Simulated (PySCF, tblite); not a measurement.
# C₃H₉BN₂S: geometry, infrared bands and NMR shifts

What infrared bands and NMR shifts should C₃H₉BN₂S (`C=C(SC)B(N)N`) show?

The runs use tblite 0.8.0 and PySCF 2.14.0, with density-fitted response routines of our own; the level of theory stands in each step. All values are computed, except where a source is named. Atoms count from 0, in the outputs and in this text.

### 1 Starting geometry

16 atoms, charge 0, multiplicity 1; geometry from: force field or distance geometry start.

Bonds of the start (Å): C0–C1 1.34, C1–S2 1.79, S2–C3 1.78, C1–B4 1.56, B4–N5 1.52, B4–N6 1.50, C0–H7 1.11, C0–H8 1.08, C3–H9 1.12, C3–H10 1.10, C3–H11 1.13, N5–H12 1.06, N5–H13 1.03, N6–H14 1.02, N6–H15 1.05.

### 2 Geometry optimisation with GFN2-xTB

Job settings and geometry (Å):

```
{"job": {"kind": "relax", "xc": "GFN2-xTB", "basis": "xTB"}, "charge": 0, "multiplicity": 1}
C      0.355400    -0.927100     1.197900
C      0.048000    -0.089200     0.192600
S      1.378500     0.521600    -0.830100
C      2.920600    -0.158900    -0.261700
B     -1.409400     0.371100    -0.102600
N     -1.704200     1.846400     0.145300
N     -2.451600    -0.690500    -0.252700
H     -0.498300    -1.272900     1.813400
H      1.363300    -1.255800     1.422900
H      2.960200    -1.251200    -0.491500
H      3.761900     0.404400    -0.688200
H      2.916600    -0.070100     0.861500
H     -1.126200     2.243300     0.936100
H     -2.704900     1.965200     0.363600
H     -2.412700    -1.209000    -1.131100
H     -3.404900    -0.418500     0.080500
```

On the command line:

```
$ OMP_NUM_THREADS=1 python probes_run.py task.json out
```

This one command runs all jobs of the session in turn.

The program printed:

```text
step      E/eV     max force
  0    -579.53655    2.812
  1    -579.92169    2.177
  2    -580.16270    1.475
  3    -580.24699    1.094
  4    -580.33030    0.609
  5    -580.36325    0.627
  6    -580.40701    0.739
  7    -580.44109    0.521
  8    -580.46992    0.476
  9    -580.48920    0.390
 10    -580.50694    0.358
 11    -580.52078    0.374
 12    -580.53532    0.377
 13    -580.54905    0.325
 14    -580.57308    0.374
 15    -580.58972    0.397
 16    -580.61382    0.455
 17    -580.62788    0.361
 18    -580.63533    0.438
 19    -580.64402    0.240
 20    -580.64892    0.160
 21    -580.65477    0.121
 22    -580.65610    0.104
 23    -580.65954    0.096
 24    -580.66083    0.088
 25    -580.66208    0.089
 26    -580.66294    0.099
 27    -580.66414    0.097
 28    -580.66587    0.115
 29    -580.66808    0.136
 30    -580.67026    0.104
 31    -580.67194    0.094
 32    -580.67312    0.097
 33    -580.67431    0.097
 34    -580.67565    0.110
 35    -580.67677    0.077
 36    -580.67749    0.062
 37    -580.67803    0.060
 38    -580.67867    0.073
 39    -580.67931    0.069
 40    -580.67984    0.046
 41    -580.68023    0.044
 42    -580.68057    0.049
 43    -580.68090    0.053
 44    -580.68117    0.044
 45    -580.68140    0.047
 46    -580.68162    0.061
 47    -580.68187    0.069
 48    -580.68214    0.061
 49    -580.68244    0.053
 50    -580.68282    0.061
 51    -580.68335    0.077
 52    -580.68396    0.082
 53    -580.68448    0.064
 54    -580.68494    0.057
 55    -580.68545    0.056
 56    -580.68603    0.076
 57    -580.68657    0.075
 58    -580.68696    0.042
 59    -580.68721    0.036
 60    -580.68742    0.038
 61    -580.68766    0.039
 62    -580.68792    0.039
 63    -580.68820    0.043
 64    -580.68854    0.057
 65    -580.68899    0.063
 66    -580.68967    0.069
 67    -580.69060    0.073
 68    -580.69144    0.052
 69    -580.69196    0.068
 70    -580.69237    0.048
 71    -580.69277    0.052
 72    -580.69346    0.065
 73    -580.69415    0.051
 74    -580.69473    0.047
 75    -580.69514    0.046
 76    -580.69561    0.085
 77    -580.69630    0.080
 78    -580.69722    0.087
 79    -580.69803    0.076
 80    -580.69874    0.065
 81    -580.69918    0.048
 82    -580.69962    0.044
 83    -580.70003    0.040
 84    -580.70059    0.043
 85    -580.70097    0.043
 86    -580.70127    0.044
 87    -580.70156    0.055
 88    -580.70200    0.061
 89    -580.70261    0.071
 90    -580.70317    0.044
 91    -580.70348    0.038
 92    -580.70364    0.035
 93    -580.70381    0.039
 94    -580.70406    0.049
 95    -580.70438    0.051
 96    -580.70469    0.057
 97    -580.70496    0.052
 98    -580.70522    0.051
 99    -580.70553    0.052
100    -580.70595    0.047
101    -580.70643    0.072
102    -580.70688    0.062
103    -580.70738    0.063
104    -580.70789    0.062
105    -580.70846    0.063
106    -580.70875    0.045
107    -580.70912    0.048
108    -580.70928    0.045
109    -580.70951    0.038
110    -580.70975    0.047
111    -580.71024    0.051
112    -580.71061    0.052
113    -580.71087    0.040
114    -580.71101    0.030
115    -580.71111    0.024
116    -580.71127    0.030
117    -580.71143    0.034
118    -580.71156    0.033
119    -580.71168    0.029
120    -580.71181    0.027
121    -580.71197    0.048
122    -580.71215    0.051
123    -580.71235    0.037
124    -580.71253    0.034
125    -580.71267    0.033
126    -580.71279    0.036
127    -580.71289    0.034
128    -580.71299    0.020
129    -580.71308    0.023
130    -580.71315    0.022
131    -580.71324    0.027
132    -580.71337    0.025
133    -580.71354    0.026
134    -580.71372    0.027
135    -580.71388    0.025
136    -580.71402    0.029
137    -580.71418    0.035
138    -580.71434    0.043
139    -580.71453    0.037
140    -580.71471    0.036
141    -580.71486    0.027
142    -580.71498    0.021
143    -580.71509    0.021
144    -580.71517    0.019
145    -580.71521    0.016
146    -580.71524    0.014
147    -580.71528    0.014
148    -580.71532    0.020
149    -580.71537    0.020
150    -580.71540    0.011
151    -580.71541    0.009
```

The steps of the relaxation: (not every step is listed)

```
step  energy from step 0 (eV)  largest force (eV/Å)
   0                   0.0000                2.8124
   1                  -0.3851                2.1766
   2                  -0.6261                1.4750
   3                  -0.7104                1.0944
   4                  -0.7937                0.6090
   5                  -0.8267                0.6272
   6                  -0.8705                0.7390
   7                  -0.9045                0.5209
   8                  -0.9334                0.4759
  21                  -1.1182                0.1209
  34                  -1.1391                0.1097
  47                  -1.1453                0.0694
  60                  -1.1509                0.0382
  73                  -1.1576                0.0514
  86                  -1.1647                0.0439
  99                  -1.1690                0.0521
 112                  -1.1741                0.0521
 125                  -1.1761                0.0328
 138                  -1.1778                0.0431
 146                  -1.1787                0.0139
 147                  -1.1787                0.0142
 148                  -1.1788                0.0196
 149                  -1.1788                0.0200
 150                  -1.1789                0.0106
 151                  -1.1789                0.0087
```

Close pairs (by a distance rule), those that changed most:

```
  bond  before (Å)  after (Å)  change (Å)
 B4–N5       1.525      1.400      -0.125
 B4–N6       1.495      1.403      -0.092
N5–H12       1.057      1.004      -0.053
N6–H15       1.046      1.004      -0.042
C3–H11       1.127      1.086      -0.040
 S2–C3       1.779      1.819      +0.040
 C3–H9       1.117      1.086      -0.031
 C0–H7       1.108      1.077      -0.030
```

The final coordinates are the input of the step that follows.

### 3 Vibrational analysis with GFN2-xTB

Job settings and geometry (Å):

```
{"job": {"kind": "ir", "xc": "GFN2-xTB", "basis": "xTB"}, "charge": 0, "multiplicity": 1}
C      0.335271    -1.313393     0.904802
C      0.037487    -0.174971     0.285953
S      1.281087     0.867099    -0.432537
C      2.856418     0.028761    -0.081490
B     -1.433351     0.387475     0.122989
N     -1.647003     1.770666     0.081415
N     -2.509176    -0.508460     0.033712
H     -0.451199    -1.907382     1.340038
H      1.331916    -1.703283     1.029437
H      2.870647    -0.947430    -0.557734
H      3.629199     0.659690    -0.509130
H      2.997492    -0.058122     0.992124
H     -0.894740     2.434172     0.115098
H     -2.550093     2.193284    -0.038465
H     -2.397795    -1.504907     0.038018
H     -3.463759    -0.214252    -0.068159
```

The program printed:

```text
mode    cm-1     km/mol
  1      42.6      0.05
  2      54.2      6.16
  3     144.2      1.87
  4     206.1      0.16
  5     243.3      0.53
  6     246.3      0.21
  7     301.9      1.31
  8     373.8     17.67
  9     394.8      3.65
 10     405.6      0.16
 11     466.6     12.90
 12     473.9    369.57
 13     513.6      7.35
 14     555.8     12.84
 15     607.7      2.95
 16     667.4      9.37
 17     723.1     15.91
 18     795.2     11.68
 19     811.4      0.55
 20     850.2     27.17
 21     886.5     43.24
 22     930.4      1.67
 23     943.4      7.58
 24    1072.9     50.09
 25    1266.3    168.95
 26    1304.7      5.52
 27    1387.4    172.98
 28    1413.6     24.66
 29    1454.4      3.72
 30    1461.6     13.58
 31    1533.7     87.80
 32    1535.2    190.52
 33    1639.8     39.77
 34    3022.1      4.93
 35    3027.2     10.98
 36    3055.4      4.77
 37    3093.8     23.71
 38    3105.0     51.22
 39    3512.2      2.13
 40    3518.1      2.14
 41    3555.8      3.57
 42    3565.2      3.65
```

Which atoms move in the most intense modes:

```
cm⁻¹  km/mol                                 atoms
 474   369.6           H13 43 %, N5 15 %, H12 11 %
 886    43.2  N5 23 %, N6 22 %, H12 22 %, H14 19 %
1073    50.1    C1 27 %, H7 25 %, H8 22 %, C0 16 %
1266   168.9                               B4 60 %
1387   173.0                               B4 59 %
1534    87.8           H12 36 %, H13 34 %, N5 14 %
1535   190.5           H15 34 %, H14 32 %, N6 16 %
3105    51.2                      H8 55 %, H7 35 %
```

### 4 Shielding tensors: PBE0/pcSseg-1

Settings changed since step 3:

```diff
@@ -1,2 +1,2 @@
-{"job": {"kind": "ir", "xc": "GFN2-xTB", "basis": "xTB"}, "charge": 0, "multiplicity": 1}
+{"job": {"kind": "nmr", "xc": "PBE0", "basis": "pcSseg-1"}, "charge": 0, "multiplicity": 1}
 C      0.335271    -1.313393     0.904802
```

Level: GIAO PBE0/pcSseg-1 NMR shielding, non-relativistic, gas phase.

The program printed:

```text
coarse grid: 13672 points
cycle   1  E = -651.7547746141  dE =  7.848e-01  |g| = 5.530e-01  |ddm| = 3.553e+00
cycle   2  E = -651.7396103598  dE =  1.516e-02  |g| = 6.317e-01  |ddm| = 9.400e-01
cycle   3  E = -651.8276421022  dE = -8.803e-02  |g| = 5.528e-02  |ddm| = 5.084e-01
cycle   4  E = -651.8283301711  dE = -6.881e-04  |g| = 2.032e-02  |ddm| = 8.091e-02
cycle   5  E = -651.8284270474  dE = -9.688e-05  |g| = 3.601e-03  |ddm| = 2.216e-02
cycle   6  E = -651.8284292113  dE = -2.164e-06  |g| = 1.937e-03  |ddm| = 4.591e-03
final grid: 126912 points
cycle   7  E = -651.8653576160  dE = -3.579e-05  |g| = 1.151e-02  |ddm| = 3.081e-02
cycle   8  E = -651.8653384097  dE =  1.921e-05  |g| = 1.471e-02  |ddm| = 1.885e-02
cycle   9  E = -651.8653872813  dE = -4.887e-05  |g| = 1.282e-03  |ddm| = 1.185e-02
cycle  10  E = -651.8653877160  dE = -4.348e-07  |g| = 3.966e-04  |ddm| = 1.664e-03
cycle  11  E = -651.8653877535  dE = -3.749e-08  |g| = 8.280e-05  |ddm| = 3.505e-04
cycle  12  E = -651.8653877552  dE = -1.616e-09  |g| = 1.887e-05  |ddm| = 1.056e-04
cycle  13  E = -651.8653877552  dE = -7.344e-11  |g| = 5.885e-06  |ddm| = 2.130e-05
converged SCF energy = -651.8653877552

GIAO shielding tensors (ppm)
atom      isotropic    diamagn.    paramagn.     s11        s22        s33       span
  0 C       74.089     254.960    -180.871    -29.050     80.323    170.994    200.044
  1 C       29.508     263.532    -234.024    -79.313     11.299    156.540    235.853
  2 S      475.056    1059.427    -584.371    325.458    422.666    677.043    351.585
  3 C      168.453     252.888     -84.435    157.323    165.692    182.345     25.022
  4 B       76.769     192.066    -115.296     46.491     72.386    111.431     64.940
  5 N      202.539     316.873    -114.334    153.396    212.925    241.296     87.900
  6 N      206.911     316.626    -109.716    162.829    208.452    249.450     86.621
  7 H       26.201      32.922      -6.720     23.482     24.938     30.185      6.703
  8 H       26.755      33.746      -6.991     24.045     24.735     31.485      7.440
  9 H       29.534      31.596      -2.062     24.786     27.019     36.796     12.010
 10 H       29.557      29.349       0.207     24.536     26.886     37.248     12.712
 11 H       29.567      31.267      -1.701     24.870     26.940     36.890     12.020
 12 H       28.834      32.302      -3.467     21.224     29.321     35.958     14.735
 13 H       29.571      30.101      -0.531     23.297     26.725     38.690     15.393
 14 H       29.183      32.480      -3.298     22.531     27.725     37.292     14.761
 15 H       29.637      30.067      -0.430     23.272     26.859     38.780     15.508
```

Wall time 43 s (1 thread of Arm Neoverse N1, shared host); peak memory 0.76 GiB.

Shifts follow as δ = σ(reference) − σ, with reference shieldings (ppm) from runs at the same level and on the same kind of geometry: ¹H TMS 31.72, ¹³C TMS 186.9, ¹⁵N NH3 267.7, ¹¹B BF3·OEt2 100.1, ³³S CS2 504. The references are single molecules in the gas phase, so shifts against H2O, NH3, PH3, H3PO4 or CFCl3 are not on the usual liquid scales and can be off by tens of ppm. Atoms listed in one row are averaged.

```
             atoms                              environment  σ (ppm)  δ (ppm)  δ scaled to CDCl3
                C1          fully substituted alkene carbon     29.5    157.4              147.3
                C0                     terminal =CH2 carbon     74.1    112.8              108.2
                C3                methyl carbon bonded to S    168.5     18.5               11.7
                H7       hydrogen on a terminal =CH2 carbon    26.20     5.52               5.31
                H8       hydrogen on a terminal =CH2 carbon    26.75     4.96               4.78
H12, H13, H14, H15       hydrogen on a nitrogen bonded to B    29.31     2.41                  –
      H9, H10, H11  hydrogen on a methyl carbon bonded to S    29.55     2.16               2.15
                S2                           sulfide sulfur      475       29                  –
                B4                   boron bonded to C, 2 N     76.8     23.3                  –
            N5, N6                nitrogen bonded to B, 2 H    204.7     63.0                  –
```

The scaled column applies a straight-line fit of computed shieldings to shifts measured in CDCl3, with any fitted terms for Cl, Br or S neighbours (root-mean-square error 0.16 ppm for H, 1.9 ppm for C).

The run also stored atomic charges by several schemes (e):

```
 atoms  Mulliken    IAO  Hirshfeld  ESP fit
    C0     -0.15  -0.35      -0.13    -0.38
    C1     -0.52  -0.21      -0.08    -0.02
    S2      0.00   0.14       0.01    -0.16
    C3     -0.40  -0.51      -0.12    -0.41
    B4      0.61   0.28       0.15     0.53
N5, N6     -0.48  -0.59      -0.26    -0.94
```

Mayer bond orders: C0–C1 1.93, C1–S2 1.07, S2–C3 1.01, C1–B4 0.78, B4–N5 1.25, B4–N6 1.25.

### 5 Outcome

```
                                                               quantity                       value
                              strongest single infrared mode (GFN2-xTB)        474 cm⁻¹, 370 km/mol
                                           zero-point energy (GFN2-xTB)               78.9 kcal/mol
                                 ¹³C shifts against TMS (PBE0/pcSseg-1)      157.4, 112.8, 18.5 ppm
 ¹H shifts against TMS (PBE0/pcSseg-1, means over atoms taken as alike)  5.52, 4.96, 2.41, 2.16 ppm
                                 ³³S shifts against CS2 (PBE0/pcSseg-1)                      29 ppm
                            ¹¹B shifts against BF3·OEt2 (PBE0/pcSseg-1)                    23.3 ppm
¹⁵N shifts against NH3 (PBE0/pcSseg-1, means over atoms taken as alike)                    63.0 ppm
```

Over 151 steps the energy fell by 1.179 eV; of the close pairs, B4–N5 changed most, 1.525 to 1.400 Å. No mode is imaginary among the 42: a minimum at this level. The strongest single mode, at 474 cm⁻¹, has its largest shares on H13, N5 and H12 (the list is cut at 3 atoms). GFN2-xTB is a fitted tight-binding method: band positions and strengths are rough. Its intensities can rank the bands wrongly. At PBE0/pcSseg-1: The largest span, 352 ppm, is at S2, where the paramagnetic term is -584 ppm.
